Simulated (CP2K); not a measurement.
# One shape, several levels: SnNH4Cl (SMILES [NH2][SnH2][Cl])

Aim: a comparison of 3 runs (PM3, PM6, GFN1-xTB) of SnNH4Cl. 

The calculation is run with CP2K 2026.2.

3 further runs of the same task are left out: 2 that didn't finish, 1 set aside as unsound or not needed.

### 1 The molecule

The species is SnNH4Cl (7 atoms), meant as a singlet with charge 0. As SMILES, `[NH2][SnH2][Cl]`. The N1–H4 distance was set to 1.312 Å, away from the relaxed value.

Bond lengths: N1–Sn2 2.002 Å, Sn2–Cl3 2.335 Å, N1–H5 1.009 Å, Sn2–H6 1.700 Å, Sn2–H7 1.700 Å. Angles: N1–Sn2–Cl3 106.6°, N1–Sn2–H6 110.9°, N1–Sn2–H7 110.9°, Cl3–Sn2–H6 105.3°, Cl3–Sn2–H7 105.3°, Sn2–N1–H5 116.4°, H6–Sn2–H7 117.0°. A long bond or contact: N1–H4 1.312 Å.

### 2 A single-point energy at PM3 (run 1)

File run.inp:

```
&GLOBAL
   PROJECT run
   RUN_TYPE ENERGY
   PRINT_LEVEL MEDIUM
&END
&FORCE_EVAL
   METHOD QUICKSTEP
   &DFT
      CHARGE 0
      MULTIPLICITY 1
      # Quickstep
      &QS
         METHOD PM3
         EPS_DEFAULT 1.0E-10
         &SE
            &COULOMB
               CUTOFF [angstrom] 50
               RC_RANGE [angstrom] 0
            &END
            &EXCHANGE
               CUTOFF [angstrom] 50
               RC_RANGE [angstrom] 0
            &END
         &END
      &END
      # isolated system
      &POISSON
         PERIODIC NONE
         POISSON_SOLVER ANALYTIC
      &END
      # SCF settings
      &SCF
         SCF_GUESS ATOMIC
         EPS_SCF 1.0E-06
         MAX_SCF 150
         ADDED_MOS 4
         &DIAGONALIZATION
            ALGORITHM STANDARD
         &END
         &MIXING
            METHOD DIRECT_P_MIXING
            ALPHA 0.4
         &END
      &END
      &PRINT
         &MOMENTS
            PERIODIC F
            REFERENCE COM
            MAX_MOMENT 1
         &END
         &MO ON
            ENERGIES T
            OCCUPATION_NUMBERS T
            NDIGITS 6
            &EACH
               QS_SCF 0
            &END
            ADD_LAST NUMERIC
         &END
         &HIRSHFELD OFF
         &END
      &END
   &END
   &SUBSYS
      &CELL
         ABC [angstrom] 14.1 13.1 13.6
         PERIODIC NONE
      &END
      &COORD
         UNIT bohr
         N     -1.3673548    -0.3246361    -1.7306414
         Sn     1.5335638    -0.2084179     0.6963338
         Cl     2.0704350    -4.3183832     2.2117052
         H     -3.4081211     0.9174620    -1.0705298
         H     -0.9584181     0.0255302    -3.5595184
         H      0.7975154     1.5592319     3.2767549
         H      4.2738556     0.5009853    -0.8245177
      &END
      &TOPOLOGY
         &CENTER_COORDINATES
         &END
      &END
   &END
&END
```

Launch:

```sh
OMP_NUM_THREADS=1 cp2k.psmp -i run.inp > run.out 2>&1
```

The log of the run:

```text
CP2K| version string:                                       CP2K version 2026.2
[...]
 GLOBAL| Method name                                                        CP2K
[...]
 GLOBAL| Run type                                                         ENERGY
[...]
                             - Atoms:                                          7
[...]
                             - Spherical basis functions:                     16
[...]
 Number of electrons:                                                         20
[...]
     1 P_Mix/Diag. 0.40E+00    0.0     0.80151446       -19.5915545824 -1.96E+01
[...]
    19 DIIS/Diag.  0.50E-06    0.0     0.00000097       -22.8283757357 -1.05E-11
  *** SCF run converged in    19 steps ***
  Core-core repulsion energy [eV]:                            792.46059677875007
  Core Hamiltonian energy [eV]:                              -933.85874035611550
  Two-electron integral energy [eV]:                         -959.58710277813884
  Electronic energy [eV]:                                   -1413.65229174518504
  Total energy [eV]:                                         -621.19169496643485
  Atomic reference energy [eV]:                               622.31536877142685
  Heat of formation [kcal/mol]:                                25.91253558051427
[...]
 SE_DIPOLE| Moment [Debye]          0.56161245      -3.92289442       1.39482977
 SE_DIPOLE| Derivative [a.u.]       0.00000000       0.00000000       0.00000000
 ENERGY| Total FORCE_EVAL ( QS ) energy [hartree]            -22.828375735722286
[...]
```

It took 0.22 s on 1 thread of Arm Neoverse V2, shared host.

### 3 A single-point energy at PM6 (run 2)

File molecule.xyz:

```xyz
7

N     -0.723573    -0.171790    -0.915816
Sn     0.811527    -0.110290     0.368484
Cl     1.095627    -2.285190     1.170384
H     -1.803500     0.485500    -0.566500
H     -0.507173     0.013510    -1.883616
H      0.422027     0.825110     1.733984
H      2.261627     0.265110    -0.436316
```

File molecule.inp:

```
&GLOBAL
    PROJECT_NAME molecule
    RUN_TYPE ENERGY
    PRINT_LEVEL MEDIUM
&END GLOBAL

&FORCE_EVAL
    METHOD QUICKSTEP
    &DFT
        &QS
            METHOD PM6
            EPS_DEFAULT 1.0E-10
            &SE
                &COULOMB
                    CUTOFF [angstrom] 50
                    RC_RANGE [angstrom] 0
                &END COULOMB
                &EXCHANGE
                    CUTOFF [angstrom] 50
                    RC_RANGE [angstrom] 0
                &END EXCHANGE
            &END SE
        &END QS
        &POISSON
            PERIODIC NONE
            POISSON_SOLVER ANALYTIC
        &END POISSON
        &SCF
            SCF_GUESS ATOMIC
            EPS_SCF 1.0E-06
            MAX_SCF 30
            &OT
                MINIMIZER DIIS
                PRECONDITIONER FULL_ALL
            &END OT
            &OUTER_SCF
                EPS_SCF 1.0E-06
                MAX_SCF 10
            &END OUTER_SCF
        &END SCF
        &PRINT
            &MOMENTS
                PERIODIC F
                REFERENCE COM
                MAX_MOMENT 1
            &END MOMENTS
            &MO_CUBES
                NLUMO 1
                NHOMO -1
                WRITE_CUBE F
            &END MO_CUBES
            &HIRSHFELD OFF
            &END HIRSHFELD
        &END PRINT
    &END DFT
    &SUBSYS
        &CELL
            ABC 16.1 15.1 15.6
            PERIODIC NONE
        &END CELL
        &TOPOLOGY
            COORD_FILE_NAME molecule.xyz
            COORD_FILE_FORMAT XYZ
            &CENTER_COORDINATES
            &END CENTER_COORDINATES
        &END TOPOLOGY
    &END SUBSYS
&END FORCE_EVAL
```

Launch:

```sh
OMP_NUM_THREADS=1 cp2k.psmp -i molecule.inp > molecule.out 2>&1
```

The log of the run:

```text
CP2K| version string:                                       CP2K version 2026.2
[...]
 GLOBAL| Method name                                                        CP2K
[...]
 GLOBAL| Run type                                                         ENERGY
[...]
                             - Atoms:                                          7
[...]
                             - Spherical basis functions:                     21
[...]
 Number of electrons:                                                         20
[...]
     1 OT DIIS     0.15E+00    0.0     0.32363322       -17.9204328580 -1.79E+01
[...]
     5 OT DIIS     0.15E+00    0.0     0.00000030       -20.6285998948 -1.89E-10
  *** SCF run converged in     5 steps ***
  Core-core repulsion energy [eV]:                            778.89210888484354
  Core Hamiltonian energy [eV]:                              -897.39858625786667
  Two-electron integral energy [eV]:                         -885.65254557583125
  Electronic energy [eV]:                                   -1340.22485904578230
  Total energy [eV]:                                         -561.33275016093876
  Atomic reference energy [eV]:                               562.51364827142697
  Heat of formation [kcal/mol]:                                27.23215951911337
[...]
 SE_DIPOLE| Moment [Debye]          0.03883581      -5.52032214       0.98540251
 SE_DIPOLE| Derivative [a.u.]       0.00000000       0.00000000       0.00000000
 *** WARNING in qs_scf_post_se.F:140 :: Printing of MO cube files not ***
 *** implemented for Semi-Empirical method.                           ***
 ENERGY| Total FORCE_EVAL ( QS ) energy [hartree]            -20.628599894808051
[...]
```

It took 0.42 s on 1 thread of Arm Neoverse V2, shared host.

### 4 A single-point energy at GFN1-xTB (run 3)

molecule.xyz is that of step 3.

File job.inp:

```
&GLOBAL
   PROJECT job
   RUN_TYPE ENERGY
   PRINT_LEVEL MEDIUM
&END GLOBAL

&FORCE_EVAL
   METHOD Quickstep
   &DFT
      CHARGE 0
      MULTIPLICITY 1
      ! Quickstep
      &QS
         METHOD XTB
         EPS_DEFAULT 1.0E-10
         &XTB
            GFN_TYPE 1
            CHECK_ATOMIC_CHARGES F
         &END XTB
      &END QS
      &POISSON
         PERIODIC NONE
         POISSON_SOLVER ANALYTIC
      &END POISSON
      ! self-consistent field
      &SCF
         SCF_GUESS ATOMIC
         EPS_SCF 1.0E-06
         MAX_SCF 100
         &DIAGONALIZATION
            ALGORITHM STANDARD
         &END DIAGONALIZATION
         &MIXING
            METHOD BROYDEN_MIXING
            ALPHA 0.2
            NBUFFER 8
         &END MIXING
      &END SCF
      &PRINT
         &MOMENTS
            PERIODIC F
            REFERENCE COM
            MAX_MOMENT 1
         &END MOMENTS
         &MO ON
            ENERGIES T
            OCCUPATION_NUMBERS T
            NDIGITS 6
            &EACH
               QS_SCF 0
            &END EACH
            ADD_LAST NUMERIC
         &END MO
         &HIRSHFELD OFF
         &END HIRSHFELD
      &END PRINT
   &END DFT
   &SUBSYS
      &CELL
         ABC [angstrom] 14.1 13.1 13.6
         PERIODIC NONE
      &END CELL
      &TOPOLOGY
         COORD_FILE_NAME molecule.xyz
         COORD_FILE_FORMAT XYZ
         &CENTER_COORDINATES
         &END CENTER_COORDINATES
      &END TOPOLOGY
   &END SUBSYS
&END FORCE_EVAL
```

Launch:

```sh
OMP_NUM_THREADS=1 cp2k.psmp job.inp > job.out
```

The log of the run:

```text
CP2K| version string:                                       CP2K version 2026.2
[...]
 GLOBAL| Method name                                                        CP2K
[...]
 GLOBAL| Run type                                                         ENERGY
[...]
                             - Atoms:                                          7
[...]
                             - Spherical basis functions:                     30
[...]
 Number of electrons:                                                         20
[...]
     1 NoMix/Diag. 0.20E+00    0.0     0.67410458       -11.9964606561 -1.20E+01
[...]
    30 Broy./Diag. 0.20E+00    0.0     0.00000004       -12.0699825118  6.16E-08
  *** SCF run converged in    30 steps ***
[...]
 TB_DIPOLE| Moment [Debye]          0.09090165       3.02448175      -0.67803533
 TB_DIPOLE| Derivative [a.u.]       0.00000000       0.00000000       0.00000000
[...]
 ENERGY| Total FORCE_EVAL ( QS ) energy [hartree]            -12.069982511800175
[...]
```

Wall time 0.3 s (1 thread of Arm Neoverse V2, shared host).

### 5 All runs side by side

```csv
run,level,iteration cap,solver,energy (Eh),dipole moment (D),HOMO energy (eV),heat of formation (kcal/mol),wall time
1,PM3,150,DIAG,-22.828376,4.20,-10.06,25.9,0.22 s
2,PM6,30,OT,-20.628600,5.61,–,27.2,0.42 s
3,GFN1-xTB,100,DIAG,-12.069983,3.10,-11.15,–,0.3 s
```

### 6 What came out

```
                                        quantity         value
                             run 3: total energy  -12.06998 Eh
run 3: dipole moment (from atomic charges alone)        3.10 D
                              run 3: HOMO energy     -11.15 eV
                        run 3: dispersion energy  -5.35 kJ/mol
```

What this shows: The dipole moment (its size) runs from 3.10 D (GFN1-xTB) to 5.61 D (PM6). Some of these are taken from atomic charges alone. Force-field and semi-empirical energies have zeros of their own, so their totals don't compare. All runs together took 0.94 s, the longest 0.42 s.
